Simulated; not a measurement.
# C2H8OSSi2: molecular dynamics, part 2 of 2

Aim: follow the molecule's vibrations and see whether its bonds hold. The start is relaxed first. Runs: 118 steps of 0.5 fs under a Langevin thermostat at 1500 K; 150 steps of 0.25 fs at constant energy, with velocities drawn for 200 K. SMILES of the start: C[SiH]1OC[SiH2]S1.

UKS PBE-D4/STO-3G. Earlier steps stand in the parts before.

## 8. More of the same log: dynamics from the start

The log, continued, shortened:

```text
md step    75: t =    18.75 fs  T =    90.9 K  F+E_penalty+E_count = -30469.33352018 eV  E_kin = 0.141026 eV  conserved = -30469.19249396 eV  (22 SCF iters)
[...]
md step    94: t =    23.50 fs  T =    81.0 K  F+E_penalty+E_count = -30469.31811399 eV  E_kin = 0.125672 eV  conserved = -30469.19244236 eV  (19 SCF iters)
[...]
md step   113: t =    28.25 fs  T =   108.6 K  F+E_penalty+E_count = -30469.36090391 eV  E_kin = 0.168443 eV  conserved = -30469.19246104 eV  (19 SCF iters)
[...]
md step   132: t =    33.00 fs  T =   122.8 K  F+E_penalty+E_count = -30469.38294332 eV  E_kin = 0.190439 eV  conserved = -30469.19250431 eV  (21 SCF iters)
[...]
md step   149: t =    37.25 fs  T =    93.2 K  F+E_penalty+E_count = -30469.33702828 eV  E_kin = 0.144600 eV  conserved = -30469.19242818 eV  (22 SCF iters)
[...]
Atom 4 at     2.194350    -0.050485     0.400631 Å, force     0.495521    -0.197031     0.646369 eV/Å
Atom 5 at     1.061028     1.420714    -0.573563 Å, force     0.338412     1.014974    -0.776809 eV/Å
Atom 6 at    -1.918381     0.486396    -2.331891 Å, force    -0.084089    -0.356791    -0.177865 eV/Å
Atom 7 at    -3.123595     0.369001    -0.956594 Å, force     0.915153     0.151153    -0.536574 eV/Å
Atom 8 at    -2.398782     1.907757    -1.428986 Å, force     0.282158     0.322067     0.229499 eV/Å
Atom 9 at    -1.270762     1.070462     1.225015 Å, force     0.209516    -0.292693    -0.426334 eV/Å
Atom 10 at     0.510222    -0.829287     2.094543 Å, force     0.094463    -0.182013    -0.357787 eV/Å
Atom 11 at     1.100259    -2.239714     1.155221 Å, force     0.075953    -0.218047    -0.021499 eV/Å
Atom 12 at     2.959633     0.514499     1.519079 Å, force    -0.103670    -0.085426    -0.099162 eV/Å
Atom 13 at     3.171339    -0.711646    -0.462138 Å, force    -0.142409    -0.042021    -0.072161 eV/Å
Dipole moment:    -0.030548    -0.024594     0.091456 e Å
```

It took 21 min on 1 thread of Arm Neoverse N1, shared host; peak memory 0.14 GiB.

## 9. Frames and traces

The trajectory, every 6 steps (energies from step 0):

| time (fs) | T (K) | potential energy change (meV/atom) | total energy change (meV/atom) |
| --- | --- | --- | --- |
| 0.0 | 200 | 0.0 | 0.00 |
| 1.5 | 172 | 3.1 | 0.01 |
| 3.0 | 145 | 6.2 | 0.02 |
| 4.5 | 144 | 6.2 | 0.01 |
| 6.0 | 123 | 8.6 | 0.01 |
| 7.5 | 100 | 11.2 | 0.02 |
| 9.0 | 106 | 10.4 | 0.01 |
| 10.5 | 106 | 10.5 | 0.01 |
| 12.0 | 83 | 13.0 | 0.02 |
| 13.5 | 81 | 13.2 | 0.01 |
| 15.0 | 83 | 13.0 | 0.01 |
| 16.5 | 70 | 14.4 | 0.02 |
| 18.0 | 78 | 13.5 | 0.02 |
| 19.5 | 100 | 11.0 | 0.01 |
| 21.0 | 94 | 11.8 | 0.01 |
| 22.5 | 78 | 13.5 | 0.02 |
| 24.0 | 85 | 12.8 | 0.01 |
| 25.5 | 91 | 12.1 | 0.01 |
| 27.0 | 95 | 11.6 | 0.02 |
| 28.5 | 112 | 9.8 | 0.01 |
| 30.0 | 124 | 8.5 | 0.01 |
| 31.5 | 122 | 8.6 | 0.01 |
| 33.0 | 123 | 8.6 | 0.01 |
| 34.5 | 112 | 9.7 | 0.01 |
| 36.0 | 95 | 11.7 | 0.02 |
| 37.5 | 94 | 11.7 | 0.01 |

time (fs), T (K) and a bar:
```
      0.0        200 ##############################
      1.8        165 ######################
      3.2        144 #################
      5.0        140 ################
      6.5        112 #########
      8.2        100 #######
      9.8        110 #########
     11.5         90 ####
     13.0         79 ##
     14.8         84 ###
     16.2         72 
     18.0         78 ##
     19.5        100 #######
     21.2         90 ####
     22.8         78 #
     24.5         88 ####
     26.0         92 #####
     27.8        102 #######
     29.2        120 ###########
     31.0        123 ############
     32.5        123 ############
     34.2        115 ##########
     35.8         97 ######
     37.5         94 #####
```

## 10. Positions and forces

Extended XYZ, with forces in eV/Å:

```xyz
14
time_fs=5.2 T=137 dE=0.0980
C    -2.136    0.744   -1.340   -0.177   -1.142    0.108
Si   -0.809    0.546   -0.034    1.140    0.147   -0.256
O    -0.432   -1.153    0.194   -0.582    0.294   -0.415
C     0.789   -1.254    0.995    0.101    0.013    0.545
Si    2.194   -0.069    0.419   -0.128    0.399   -0.739
S     1.093    1.484   -0.601   -0.356   -0.642    0.489
H    -1.815    0.250   -2.270    0.161    0.363   -0.276
H    -3.055    0.180   -1.054    0.159    0.648    0.121
H    -2.344    1.809   -1.512   -0.244   -0.026   -0.144
H    -1.281    1.154    1.201   -0.121    0.044    0.340
H     0.564   -1.058    2.080    0.128   -0.059   -0.031
H     1.109   -2.318    0.926    0.092   -0.022    0.041
H     3.052    0.437    1.484   -0.128    0.016    0.217
H     3.095   -0.745   -0.512   -0.044   -0.033    0.000
14
time_fs=10.8 T=102 dE=0.1516
C    -2.154    0.762   -1.340    0.719    0.216   -0.639
Si   -0.831    0.533   -0.037    1.412    0.744    0.506
O    -0.416   -1.163    0.184   -0.572    0.308   -0.323
C     0.795   -1.246    1.012    0.165   -0.082    0.328
Si    2.208   -0.073    0.430   -0.196    0.678   -0.820
S     1.097    1.487   -0.609   -0.549   -0.990    0.780
H    -1.799    0.332   -2.299   -0.276    0.075    0.146
H    -3.082    0.278   -1.056   -0.642   -0.375    0.135
H    -2.370    1.836   -1.519    0.124   -0.225    0.142
H    -1.310    1.150    1.240    0.171   -0.347   -0.426
H     0.563   -1.043    2.087   -0.005    0.012    0.160
H     1.126   -2.312    0.963    0.010    0.092   -0.004
H     3.123    0.435    1.468   -0.376   -0.103   -0.006
H     3.056   -0.784   -0.523    0.014   -0.003    0.021
14
time_fs=16.0 T=74 dE=0.1955
C    -2.166    0.777   -1.348   -0.931   -0.138    0.474
Si   -0.838    0.528   -0.038    1.680    0.148   -0.647
O    -0.409   -1.167    0.170   -0.040    0.129    0.155
C     0.803   -1.239    1.036   -0.239    0.324    0.121
Si    2.219   -0.070    0.432   -0.911    0.321   -1.108
S     1.097    1.482   -0.611   -0.555   -0.940    0.825
H    -1.837    0.414   -2.326   -0.140   -0.478   -0.234
H    -3.166    0.342   -1.052    1.024   -0.028   -0.393
H    -2.376    1.844   -1.498    0.198    0.397    0.183
H    -1.310    1.080    1.212   -0.185    0.209    0.515
H     0.564   -1.028    2.117   -0.039   -0.009   -0.222
H     1.148   -2.294    0.997   -0.032   -0.122   -0.032
H     3.109    0.415    1.468    0.055    0.113    0.302
H     3.024   -0.821   -0.528    0.116    0.074    0.059
14
time_fs=21.5 T=87 dE=0.1761
C    -2.185    0.796   -1.353    1.427    0.652   -0.474
Si   -0.830    0.524   -0.043    0.750    0.107   -0.001
O    -0.403   -1.169    0.158    0.338    0.017    0.491
C     0.807   -1.226    1.060   -0.306   -0.024   -0.894
Si    2.223   -0.064    0.424   -0.720    0.183   -0.140
S     1.091    1.469   -0.605   -0.427   -0.555    0.597
H    -1.921    0.411   -2.364    0.145    0.206    0.429
H    -3.127    0.350   -1.097   -1.042   -0.475    0.556
H    -2.329    1.899   -1.431   -0.076   -0.428   -0.102
H    -1.337    1.037    1.262    0.188   -0.020   -0.424
H     0.550   -1.009    2.122   -0.118    0.110    0.172
H     1.157   -2.288    1.026   -0.131    0.139    0.028
H     3.086    0.412    1.522   -0.198   -0.034   -0.278
H     3.023   -0.840   -0.517    0.171    0.124    0.040
14
time_fs=26.8 T=94 dE=0.1648
C    -2.188    0.818   -1.358   -0.344   -1.171    1.313
Si   -0.814    0.521   -0.048    0.206   -0.221   -0.443
O    -0.393   -1.171    0.154    0.208   -0.025    0.381
C     0.803   -1.213    1.068   -0.550    0.278   -0.427
Si    2.218   -0.057    0.415   -0.751   -0.298   -0.006
S     1.082    1.452   -0.595   -0.202   -0.018    0.208
H    -1.958    0.428   -2.353    0.379    0.059   -0.369
H    -3.165    0.318   -1.060    0.996    0.767   -0.070
H    -2.309    1.905   -1.391   -0.395    0.299   -0.285
H    -1.329    1.007    1.241    0.079    0.174   -0.052
H     0.516   -0.969    2.134    0.151    0.012   -0.363
H     1.139   -2.270    1.061    0.030   -0.171    0.054
H     3.029    0.412    1.527    0.128    0.173    0.037
H     3.063   -0.826   -0.496    0.066    0.140    0.020
14
time_fs=32.2 T=122 dE=0.1206
C    -2.185    0.826   -1.344    1.667    0.790   -0.117
Si   -0.795    0.515   -0.059   -0.270   -0.049   -0.505
O    -0.379   -1.173    0.155   -0.435   -0.050   -0.083
C     0.789   -1.195    1.063    0.239   -0.433   -0.521
Si    2.207   -0.052    0.405   -0.127   -0.348    0.522
S     1.071    1.433   -0.583    0.066    0.573   -0.317
H    -1.920    0.477   -2.366   -0.231   -0.094    0.410
H    -3.104    0.390   -0.998   -0.997   -0.722    0.140
H    -2.370    1.922   -1.415    0.183   -0.325    0.062
H    -1.302    1.022    1.211   -0.014    0.166    0.251
H     0.507   -0.913    2.100   -0.005    0.172    0.316
H     1.119   -2.264    1.110   -0.024    0.194   -0.018
H     2.993    0.454    1.530   -0.007    0.082   -0.072
H     3.125   -0.774   -0.471   -0.045    0.044   -0.069
14
time_fs=37.5 T=94 dE=0.1641
C    -2.162    0.840   -1.323   -0.809   -0.620    0.594
Si   -0.780    0.510   -0.073   -0.739    0.455    0.696
O    -0.372   -1.176    0.156   -0.916   -0.105   -0.410
C     0.778   -1.185    1.050    0.383    0.155    0.713
Si    2.194   -0.051    0.401    0.495   -0.197    0.646
S     1.061    1.421   -0.574    0.338    1.015   -0.777
H    -1.918    0.486   -2.332   -0.084   -0.357   -0.178
H    -3.124    0.369   -0.957    0.915    0.151   -0.537
H    -2.399    1.908   -1.429    0.282    0.322    0.230
H    -1.271    1.071    1.225    0.209   -0.293   -0.426
H     0.510   -0.829    2.095    0.095   -0.182   -0.358
H     1.100   -2.240    1.155    0.076   -0.218   -0.021
H     2.960    0.514    1.519   -0.104   -0.085   -0.099
H     3.171   -0.712   -0.462   -0.142   -0.042   -0.072
```

Reading of run 2. The temperature starts at 200 K and averages 102 K in the second half, where it ranges from 78 to 124 K. About half is expected from a start at a minimum: kinetic energy passes into potential energy until both shares match. The total energy strays from its start by at most 0.02 meV/atom, 0.2 % of the mean kinetic energy, so a step of 0.25 fs is short enough over this time. The bonds all hold.

## 11. Summary of results

The summary covers parts 1 to 2.

```
                                 quantity                                     value
                  relaxation of the start                   7 moves, 0.686 eV lower
                            run 1: length                       118 steps of 0.5 fs
  run 1: temperature, first and last step                           1393 and 1314 K
          run 1: temperature, second half          mean 1356 K, from 1088 to 1661 K
     run 1: potential energy, second half  +126 meV/atom from this run's first step
            run 1: bonds formed or broken                                         0
                            run 2: length                      150 steps of 0.25 fs
  run 2: temperature, first and last step                              200 and 94 K
          run 2: temperature, second half              mean 102 K, from 78 to 124 K
     run 2: potential energy, second half   +11 meV/atom from this run's first step
run 2: largest change of the total energy                             0.02 meV/atom
            run 2: bonds formed or broken                                         0
```

**Reading.** Mean temperatures of the second halves: 1356 K, 102 K. No bond formed or broke in any run. Averages from a run of 38 fs with 14 atoms are rough. The nuclei move classically, without zero-point motion, which matters most for hydrogen. In so small a basis the energies are only a sketch.
